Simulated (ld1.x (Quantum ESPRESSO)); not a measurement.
# Pseudopotential generation for Re: PAW, PBEsol

Aim: build the potential from the settings below, then test how well it stands in for the atom: other configurations, scattering, ghost states and the plane-wave cutoff that it needs.

Method: ld1.x (Quantum ESPRESSO) 7.5, PBEsol, scalar-relativistic.

### Step 1. The atom and the settings

The settings as typed:

| Item | Value |
| --- | --- |
| element | rhenium (Re, Z = 75) |
| type | PAW |
| frozen core | [Kr] 4d10 |
| valence charge | 29 |
| reference configuration | 4f14 5s2 5p6 5d5 6s2 6p0 |
| partial waves | 5s (bound): rcut 1.35, rcutus 1.55 bohr; 6s (bound): rcut 1.35, rcutus 1.55 bohr; 5p (bound): rcut 1.60, rcutus 1.95 bohr; 6p (bound, empty): rcut 1.60, rcutus 1.95 bohr; 5d (bound): rcut 2.25, rcutus 2.65 bohr; 5d channel at -0.05 Ry: rcut 2.25, rcutus 2.65 bohr; 4f (bound): rcut 0.55, rcutus 0.75 bohr; 4f channel at -1.6 Ry: rcut 0.55, rcutus 0.75 bohr |
| local potential | all-electron potential smoothed inside 0.65 bohr (lloc = -1) |
| core correction | a·sin(br)/r model core inside 0.80 bohr |
| augmentation charge | BESSEL, radius 0.60 bohr |

The outer shells as boxes (Hund's rule for the drawing; the calculation is spin-unpolarised):

```
[Kr] core
4d [↑↓][↑↓][↑↓][↑↓][↑↓]
4f [↑↓][↑↓][↑↓][↑↓][↑↓][↑↓][↑↓]
5s [↑↓]
5p [↑↓][↑↓][↑↓]
5d [↑ ][↑ ][↑ ][↑ ][↑ ]
6s [↑↓]
6p [  ][  ][  ]
```

The nodes and maxima of the atom's own shells, from an earlier all-electron run, set the scale for the radii.

All-electron outer shells of the reference configuration (PBEsol, scalar-relativistic, ld1.x):

| shell | level (eV) | outermost node (bohr) | outermost maximum (bohr) |
| --- | --- | --- | --- |
| 4p | -446.88 | 0.23 | 0.43 |
| 4d | -255.17 | 0.21 | 0.44 |
| 5s | -85.29 | 0.52 | 0.93 |
| 5p | -47.03 | 0.56 | 1.06 |
| 4f | -42.34 | – | 0.41 |
| 6s | -5.98 | 1.24 | 2.57 |
| 5d | -5.40 | 0.62 | 1.43 |
| 6p | -1.29 | 1.48 | 3.61 |

### Step 2. Generating the potential

Contents of Re.in:

```
 &input
   title='Re', zed=75., rel=1, dft='PBESOL', iswitch=3,
   config='[Xe] 4f14 5d5 6s2 6p0',
   nld=4, rlderiv=2.90, eminld=-8.0, emaxld=5.0, deld=0.04
 /
 &inputp
   pseudotype=3, lpaw=.true., tm=.true., lloc=-1, rcloc=0.65,
   nlcc=.true., rcore=0.80,
   which_augfun='BESSEL', rmatch_augfun=0.60,
   file_pseudopw='Re.UPF', file_wfcaegen='ae.wfc', file_wfcncgen='nc.wfc', file_beta='beta', file_chi='chi', file_wfcusgen='us.wfc'
 /
8
5S  1  0   2.00   0.00  1.35  1.55  0.0
6S  2  0   2.00   0.00  1.35  1.55  0.0
5P  2  1   6.00   0.00  1.60  1.95  0.0
6P  3  1   0.00   0.00  1.60  1.95  0.0
5D  3  2   5.00   0.00  2.25  2.65  0.0
5D  3  2   0.00  -0.05  2.25  2.65  0.0
4F  4  3  14.00   0.00  0.55  0.75  0.0
4F  4  3   0.00  -1.60  0.55  0.75  0.0
 &test
   configts(1)='4f14 5s2 5p6 5d5 6s2 6p0'
 /
```

On the command line:

```
ld1.x < Re.in > Re.out
```

Output in Re.out (without the banner and most projector matrices):

```text
     Program LD1 v.7.5
     --------------------------- All-electron run ----------------------------

     Re
     scalar relativistic calculation

     atomic number is 75.00
     dft =PBESOL   lsd =0 sic =0 latt =0  beta=0.20 tr2=1.0E-14
     Exchange-correlation= PBESOL
                           (   1   4  10   8   0   0   0)
     mesh =1275 r(mesh) = 100.23444 a.u. xmin = -7.00 dx = 0.01250
     1 Ry =  13.60569312 eV, c = 137.03599908

     n l     nl                  e(Ry)          e(Ha)          e(eV)
     1 0     1S 1( 2.00)     -5265.5459     -2632.7729    -71641.4012
     2 0     2S 1( 2.00)      -912.9627      -456.4814    -12421.4910
     2 1     2P 1( 6.00)      -796.7506      -398.3753    -10840.3439
     3 0     3S 1( 2.00)      -211.3515      -105.6757     -2875.5831
     3 1     3P 1( 6.00)      -177.0919       -88.5460     -2409.4580
     4 0     4S 1( 2.00)       -44.0818       -22.0409      -599.7640
     4 1     4P 1( 6.00)       -32.8450       -16.4225      -446.8787
     3 2     3D 1(10.00)      -138.2590       -69.1295     -1881.1096
     5 0     5S 1( 2.00)        -6.2688        -3.1344       -85.2917
     5 1     5P 1( 6.00)        -3.4567        -1.7284       -47.0313
     4 2     4D 1(10.00)       -18.7546        -9.3773      -255.1689
     4 3     4F 1(14.00)        -3.1123        -1.5562       -42.3453
     5 2     5D 1( 5.00)        -0.3968        -0.1984        -5.3984
     6 0     6S 1( 2.00)        -0.4395        -0.2198        -5.9804
     6 1     6P 1( 0.00)        -0.0945        -0.0473        -1.2860

     final scf error:  6.9E-15 reached in  26 iterations

     Etot =  -33374.768986 Ry,  -16687.384493 Ha, -454086.864870 eV

     Ekin =   36886.628512 Ry,   18443.314256 Ha,  501868.147879 eV
     Encl =  -82633.710760 Ry,  -41316.855380 Ha,-1124288.910215 eV
     Eh   =   13023.373564 Ry,    6511.686782 Ha,  177192.024134 eV
     Exc  =    -651.060302 Ry,    -325.530151 Ha,   -8858.126668 eV

     normalization and overlap integrals

     s(1S/1S) =  1.000000  <r> =   0.0180  <r2> =    0.0004  r(max) =   0.0112
     s(2S/2S) =  1.000000  <r> =   0.0762  <r2> =    0.0069  r(max) =   0.0644
     s(2P/2P) =  1.000000  <r> =   0.0684  <r2> =    0.0057  r(max) =   0.0527
     s(3S/3S) =  1.000000  <r> =   0.1975  <r2> =    0.0446  r(max) =   0.1818
     s(3P/3P) =  1.000000  <r> =   0.1979  <r2> =    0.0454  r(max) =   0.1795
     s(4S/4S) =  1.000000  <r> =   0.4406  <r2> =    0.2192  r(max) =   0.4148
     s(4P/4P) =  1.000000  <r> =   0.4687  <r2> =    0.2499  r(max) =   0.4306
     s(3D/3D) =  1.000000  <r> =   0.1793  <r2> =    0.0377  r(max) =   0.1470
     s(5S/5S) =  1.000000  <r> =   1.0353  <r2> =    1.2042  r(max) =   0.9347
     s(5P/5P) =  1.000000  <r> =   1.2079  <r2> =    1.6547  r(max) =   1.0592
     s(4D/4D) =  1.000000  <r> =   0.5001  <r2> =    0.2897  r(max) =   0.4415
     s(4F/4F) =  1.000000  <r> =   0.5806  <r2> =    0.4194  r(max) =   0.4148
     s(5D/5D) =  1.000000  <r> =   1.9310  <r2> =    4.5384  r(max) =   1.4298
     s(6S/6S) =  1.000000  <r> =   3.0571  <r2> =   10.6852  r(max) =   2.5728
     s(6P/6P) =  1.000000  <r> =   4.7027  <r2> =   26.2056  r(max) =   3.6057

     ------------------------ End of All-electron run ------------------------

     --------------------- Generating PAW atomic setup --------------------

      Generating local potential from pseudized AE potential:
      Matching radius rcloc =   0.6500

      Local pseudo, rcloc= 0.642 Estimated cut-off energy=    59.63 Ry

      Computing core charge for nlcc:

       r > 0.80 : true rho core
       r < 0.80 : rho core = a sin(br)/r    a=  23.27  b=   3.42

      Integrated core pseudo-charge :   6.72
      Wfc-us  5S rcutus= 1.541  Estimated cut-off energy=    22.86 Ry
      Wfc-us  6S rcutus= 1.541  Estimated cut-off energy=    44.93 Ry
      Wfc-us  5P rcutus= 1.930  Estimated cut-off energy=    23.06 Ry
      Wfc-us  6P rcutus= 1.930  Estimated cut-off energy=    42.61 Ry
      Wfc-us  5D rcutus= 2.671  Estimated cut-off energy=    16.47 Ry
      Wfc-us  5D rcutus= 2.671  Estimated cut-off energy=    20.35 Ry
      Wfc-us  4F rcutus= 0.746  Estimated cut-off energy=   283.68 Ry
      Wfc-us  4F rcutus= 0.746  Estimated cut-off energy=   293.71 Ry

     Required augmentation: BESSEL   radius:    0.600000
     Suggested rho cutoff for augmentation: 424.46 Ry

     Estimated PAW energy =-1384.103421 Ryd

     The PAW screened D coefficients
    49.29500    19.90088     0.00000     0.00000     0.00000     0.00000
     0.00000     0.00000
    19.90088     8.11056     0.00000     0.00000     0.00000     0.00000
     0.00000     0.00000
     0.00000     0.00000     4.27364     3.54733     0.00000     0.00000
     0.00000     0.00000
     0.00000     0.00000     3.54733     2.06919     0.00000     0.00000
     0.00000     0.00000
     0.00000     0.00000     0.00000     0.00000    -0.10978    -0.01404
     0.00000     0.00000
     0.00000     0.00000     0.00000     0.00000    -0.01404     0.02272
     0.00000     0.00000
     0.00000     0.00000     0.00000     0.00000     0.00000     0.00000
    -6.09224    -3.42216
     0.00000     0.00000     0.00000     0.00000     0.00000     0.00000
    -3.42216    -1.91144

     The PAW descreened D coefficients (US)
   -50.83634   -18.66795     0.00000     0.00000     0.00000     0.00000
     0.00000     0.00000
   -18.66795    -7.15159     0.00000     0.00000     0.00000     0.00000
     0.00000     0.00000
     0.00000     0.00000    16.85492   -14.21111     0.00000     0.00000
     0.00000     0.00000
     0.00000     0.00000   -14.21111   -10.56658     0.00000     0.00000
     0.00000     0.00000
     0.00000     0.00000     0.00000     0.00000    44.69897    26.89570
     0.00000     0.00000
     0.00000     0.00000     0.00000     0.00000    26.89570    16.20654
     0.00000     0.00000
     0.00000     0.00000     0.00000     0.00000     0.00000     0.00000
    35.01006    21.03477
     0.00000     0.00000     0.00000     0.00000     0.00000     0.00000
    21.03477    12.70231

     ------------------- End of pseudopotential generation -------------------

     [... the all-electron block is printed once more ...]


     Computing logarithmic derivative in   2.89731
     Computing logarithmic derivative in   2.89731
     Computing the partial wave expansion
     R is outside the sphere for l=    0 j= 0.00
     R is outside the sphere for l=    0 j= 0.00
     R is outside the sphere for l=    1 j= 0.00
     R is outside the sphere for l=    1 j= 0.00
     R is outside the sphere for l=    2 j= 0.00
     R is outside the sphere for l=    2 j= 0.00
     R is outside the sphere for l=    3 j= 0.00
     R is outside the sphere for l=    3 j= 0.00

     ---------------------- Testing the pseudopotential ----------------------

     Re
     scalar relativistic calculation

     atomic number is 75.00   valence charge is 29.00
     dft = SLA  PW   PSX  PSC   lsd =0 sic =0 latt =0  beta=0.20 tr2=1.0E-14
     mesh =1275 r(mesh) = 100.23444 xmin = -7.00 dx = 0.01250

     n l     nl             e AE (Ry)        e PS (Ry)    De AE-PS (Ry)
     4 3     4F   1(14.00)       -3.11232       -3.11228       -0.00004
     1 0     5S   1( 2.00)       -6.26883       -6.26874       -0.00008
     2 1     5P   1( 6.00)       -3.45674       -3.45669       -0.00004
     3 2     5D   1( 5.00)       -0.39678       -0.39675       -0.00003
     2 0     6S   1( 2.00)       -0.43955       -0.43953       -0.00002
     3 1     6P   1( 0.00)       -0.09452       -0.09452       -0.00001

     eps = 9.7E-15  iter = 21

     Etot =  -33374.768986 Ry,  -16687.384493 Ha, -454086.864870 eV
     Etotps = -1384.103442 Ry,    -692.051721 Ha,  -18831.686678 eV

     Ekin =    1389.858424 Ry,     694.929212 Ha,   18909.987206 eV
     Encl =   -2882.806426 Ry,   -1441.403213 Ha,  -39222.579571 eV
     Ehrt =     759.904723 Ry,     379.952361 Ha,   10339.030463 eV
     Ecxc =    -651.060163 Ry,    -325.530081 Ha,   -8858.124776 eV
     (Ecc =     -14.838682 Ry,      -7.419341 Ha,    -201.890552 eV)

     ---------------------- End of pseudopotential test ----------------------
```

It took 2.5 s on 1 thread of Intel Xeon 6975P-C, shared host. This counts the later configuration tests of the new file too.

Partial waves on a coarse radial grid (AE all-electron, PS pseudo):

| r (bohr) | 4f AE | 4f PS | 5d AE | 5d PS |
| --- | --- | --- | --- | --- |
| 0.132 | 0.3532 | 0.0245 | 0.2168 | 0.0010 |
| 0.265 | 1.0710 | 0.2850 | -0.1902 | 0.0083 |
| 0.398 | 1.3334 | 0.8168 | -0.3452 | 0.0269 |
| 0.530 | 1.2544 | 1.1475 | -0.1754 | 0.0603 |
| 0.663 | 1.0564 | 1.0568 | 0.0962 | 0.1102 |
| 0.795 | 0.8482 | 0.8482 | 0.3447 | 0.1747 |
| 0.928 | 0.6638 | 0.6638 | 0.5345 | 0.2513 |
| 1.060 | 0.5138 | 0.5138 | 0.6606 | 0.3338 |
| 1.193 | 0.3942 | 0.3942 | 0.7347 | 0.4169 |
| 1.325 | 0.3019 | 0.3019 | 0.7685 | 0.4930 |
| 1.458 | 0.2305 | 0.2305 | 0.7739 | 0.5572 |
| 1.590 | 0.1763 | 0.1763 | 0.7600 | 0.6043 |
| 1.723 | 0.1347 | 0.1347 | 0.7334 | 0.6325 |
| 1.855 | 0.1033 | 0.1033 | 0.6994 | 0.6412 |
| 1.988 | 0.0791 | 0.0791 | 0.6609 | 0.6324 |
| 2.120 | 0.0609 | 0.0609 | 0.6210 | 0.6099 |
| 2.252 | 0.0469 | 0.0469 | 0.5807 | 0.5779 |
| 2.385 | 0.0361 | 0.0361 | 0.5409 | 0.5407 |
| 2.518 | 0.0279 | 0.0279 | 0.5024 | 0.5025 |
| 2.650 | 0.0216 | 0.0216 | 0.4659 | 0.4659 |
| 2.782 | 0.0168 | 0.0168 | 0.4313 | 0.4313 |
| 2.915 | 0.0130 | 0.0130 | 0.3984 | 0.3984 |
| 3.048 | 0.0101 | 0.0101 | 0.3677 | 0.3677 |
| 3.180 | 0.0079 | 0.0079 | 0.3391 | 0.3391 |
| 3.312 | 0.0061 | 0.0061 | 0.3125 | 0.3125 |
| 3.445 | 0.0048 | 0.0048 | 0.2875 | 0.2875 |

### Step 3. Configuration tests

Contents of Re.test.in:

```
 &input
   title='Re', zed=75., rel=1, dft='PBESOL', iswitch=2,
   config='[Xe] 4f14 5d5 6s2 6p0'
 /
 &test
   file_pseudo='Re.UPF', nconf=8,
   configts(1)='4f14 5s2 5p6 5d5 6s2 6p0',
   configts(2)='4f14 5s2 5p6 5d5 6s1 6p0',
   configts(3)='4f14 5s2 5p6 5d5 6s0 6p0',
   configts(4)='4f14 5s2 5p6 5d4 6s0 6p0',
   configts(5)='4f14 5s2 5p6 5d5.5 6s1.5 6p0',
   configts(6)='4f14 5s2 5p6 5d4 6s2 6p0',
   configts(7)='4f14 5s2 5p6 5d3 6s0 6p0',
   configts(8)='4f13 5s2 5p6 5d5 6s2 6p0'
 /
```

On the command line:

```
ld1.x < Re.test.in > Re.test.out
```

Re.test.out, the pseudopotential blocks:

```text
     ---------------------- Testing the pseudopotential ----------------------

     Re
     scalar relativistic calculation

     atomic number is 75.00   valence charge is 29.00
     dft =SLA  PW   PSX  PSC   lsd =0 sic =0 latt =0  beta=0.20 tr2=1.0E-14
     mesh =1275 r(mesh) = 100.23444 xmin = -7.00 dx = 0.01250

     n l     nl             e AE (Ry)        e PS (Ry)    De AE-PS (Ry)
     4 3     4F   1(14.00)       -3.11232       -3.11228       -0.00004
     1 0     5S   1( 2.00)       -6.26883       -6.26874       -0.00008
     2 1     5P   1( 6.00)       -3.45674       -3.45670       -0.00004
     3 2     5D   1( 5.00)       -0.39678       -0.39675       -0.00003
     2 0     6S   1( 2.00)       -0.43955       -0.43953       -0.00002
     3 1     6P   1( 0.00)       -0.09452       -0.09452       -0.00000

     eps = 1.5E-15  iter = 23

     Etot =  -33374.768986 Ry,  -16687.384493 Ha, -454086.864870 eV
     Etotps = -1384.103439 Ry,    -692.051720 Ha,  -18831.686643 eV

     Ekin =    1389.858465 Ry,     694.929233 Ha,   18909.987765 eV
     Encl =   -2882.806463 Ry,   -1441.403232 Ha,  -39222.580072 eV
     Ehrt =     759.904721 Ry,     379.952361 Ha,   10339.030440 eV
     Ecxc =    -651.060163 Ry,    -325.530081 Ha,   -8858.124777 eV
     (Ecc =     -14.838682 Ry,      -7.419341 Ha,    -201.890552 eV)

     ---------------------- End of pseudopotential test ----------------------
```

7 tests gave no usable energy difference (4f14 5s2 5p6 5d5 6s1 6p0; 4f14 5s2 5p6 5d5 6s0 6p0; 4f14 5s2 5p6 5d4 6s0 6p0; 4f14 5s2 5p6 5d5.5 6s1.5 6p0; others); the test run stopped with "negative rho".

### Step 4. Scattering by logarithmic derivatives

Taken from the files of the generation run. The phase is arctan(r·u′/u) with u = r·R, unwrapped, with energies in Ry. A pole is an energy at which the radial function vanishes at the test radius. The pseudo phase is shifted by a multiple of π to meet the all-electron one at the reference energy. Levels narrower than the energy grid can be missing from the poles. Left out: s, p, where the overlap operator is not positive , so their phases aren't trusted. The last column is the largest difference on the grid between −1 and +1 Ry.

```tsv
channel	radius (bohr)	reference (Ry)	poles AE	poles PS	window around the reference with phases within 0.05 rad (Ry)	largest difference near zero (rad)
d	2.90	-0.40	-0.05	-4.26, -0.05	above -4.2	0.000
f	2.90	-3.11	-3.10, 3.13	-3.10, 3.13	the whole range	0.000
```

Phases (rad) along the scan:

| E (Ry) | d AE | d PS | f AE | f PS |
| --- | --- | --- | --- | --- |
| -8.00 | 1.448 | 4.590 | 1.454 | 1.454 |
| -7.52 | 1.444 | 4.586 | 1.451 | 1.451 |
| -7.04 | 1.440 | 4.582 | 1.447 | 1.447 |
| -6.56 | 1.435 | 4.577 | 1.443 | 1.443 |
| -6.08 | 1.430 | 4.571 | 1.439 | 1.439 |
| -5.60 | 1.424 | 4.565 | 1.434 | 1.434 |
| -5.12 | 1.417 | 4.558 | 1.429 | 1.429 |
| -4.64 | 1.409 | 4.550 | 1.422 | 1.422 |
| -4.16 | 1.399 | 1.401 | 1.415 | 1.415 |
| -3.68 | 1.387 | 1.388 | 1.407 | 1.407 |
| -3.20 | 1.373 | 1.373 | 1.395 | 1.395 |
| -2.72 | 1.354 | 1.354 | -1.754 | -1.754 |
| -2.24 | 1.328 | 1.328 | -1.768 | -1.768 |
| -1.76 | 1.287 | 1.287 | -1.785 | -1.785 |
| -1.28 | 1.207 | 1.207 | -1.807 | -1.807 |
| -0.80 | 0.914 | 0.914 | -1.838 | -1.838 |
| -0.32 | -1.269 | -1.269 | -1.883 | -1.883 |
| 0.16 | -1.669 | -1.669 | -1.956 | -1.956 |
| 0.64 | -1.802 | -1.802 | -2.101 | -2.101 |
| 1.12 | -1.943 | -1.943 | -2.505 | -2.505 |
| 1.60 | -2.217 | -2.214 | -3.687 | -3.688 |
| 2.08 | -3.044 | -3.021 | -4.372 | -4.372 |
| 2.56 | -4.063 | -4.044 | -4.588 | -4.589 |
| 3.04 | -4.405 | -4.394 | -4.697 | -4.697 |
| 3.52 | -4.543 | -4.535 | -4.774 | -4.775 |
| 4.00 | -4.618 | -4.611 | -4.851 | -4.851 |
| 4.48 | -4.668 | -4.662 | -4.956 | -4.958 |
| 4.96 | -4.707 | -4.701 | -5.181 | -5.186 |

### Step 5. Plane-wave convergence, by spherical Bessel functions

A separate test, outside the generator: the pseudo-atom's Hamiltonian at the reference potential is diagonalised in spherical Bessel functions j_l(qr) that vanish at 20 bohr, with q² up to the cutoff.

No cutoffs are read. The overlap operator is not positive in s, p (lowest eigenvalue -0.662), so the test is not defined there. Ghost test: ghost state, bound below the all-electron valence or empty levels of the same l: d at -57.8 eV (s, p not tested).

### Step 6. Results

```
                                                quantity                        value
                                                 cutoffs               not determined
                                            bound ghosts               d at -57.76 eV
                                     configuration tests  no usable energy difference
largest phase difference near zero energy, channels read                    0.000 rad
         lowest eigenvalue of the overlap (Bessel basis)                   -0.662 (s)
```

What this shows: A bound ghost (d) makes it unfit for use: electrons can fall into a state that the atom doesn't have. The overlap operator is not positive definite in s, p, so a plane-wave run would break down once the basis is large enough. The test run broke off, so later configurations gave nothing; no test gave an energy difference. No cutoffs are read. Near zero energy the phases of the channels with partial waves that could be evaluated agree within 0.001 rad. The pseudo curves have a pole with no partner nearby in the atom's: d at -4.26 Ry.
